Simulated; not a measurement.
# TiBe2: the cost of one run

Program: an electronic-structure code. Level of theory: DFT PBE, scalar-relativistic, plane waves, PAW. These are calculated values, not measurements.

## Step 1: Starting point

It takes space group Fm-3m (No. 225, cubic). The conventional cell has a = 4.959 Å, b = 4.959 Å, c = 4.959 Å, α = 90.00°, β = 90.00°, γ = 90.00°. Ti (site symmetry m-3m) has 8 Be at 2.15 Å in its first shell of neighbours. Be (site symmetry -43m) is surrounded by 4 Ti at 2.15 Å.

Structure file:

```xyz
3
Lattice="0.0000 2.4796 2.4796 2.4796 0.0000 2.4796 2.4796 2.4796 0.0000" Properties=species:S:1:pos:R:3 pbc="T T T"
Ti    2.4796    2.4796    2.4796
Be    1.2398    1.2398    1.2398
Be    3.7193    3.7193    3.7193
```

The cell is invented: random cell by space group and Wyckoff sites (Fm-3m, No. 225). Lengths come from tabulated atomic sizes and are only a guess.

## Step 2: A first look at the guess

File input.yaml:

```yaml
crystal:
  lattice:
    - [0.0, 2.47956026, 2.47956026]
    - [2.47956026, 0.0, 2.47956026]
    - [2.47956026, 2.47956026, 0.0]
  atoms:
    - { symbol: Ti, position: [0.5, 0.5, 0.5] }
    - { symbol: Be, position: [0.25, 0.25, 0.25] }
    - { symbol: Be, position: [0.75, 0.75, 0.75] }
basis:
  ecutwfc: 420
kpoints:
  mp_grid: { grid: [6, 6, 6] }
hamiltonian:
  xc: pbe
scf:
  occupations: { method: gaussian, width: 0.1 }
  lower_state_search: "off"
output:
  forces: true
  stress: true
  eigenvalues: true
```

The run is started by

```
$ dft run input.yaml --threads 1 --pin off --max-ram 2560MiB --backend cpu --events-out ev --progress --plain --runs-dir out
```

Q: Estimate wall time and peak memory on 1 thread of Arm Neoverse N1, shared host.

About 1.2 s, with a peak of 0.26 GiB.
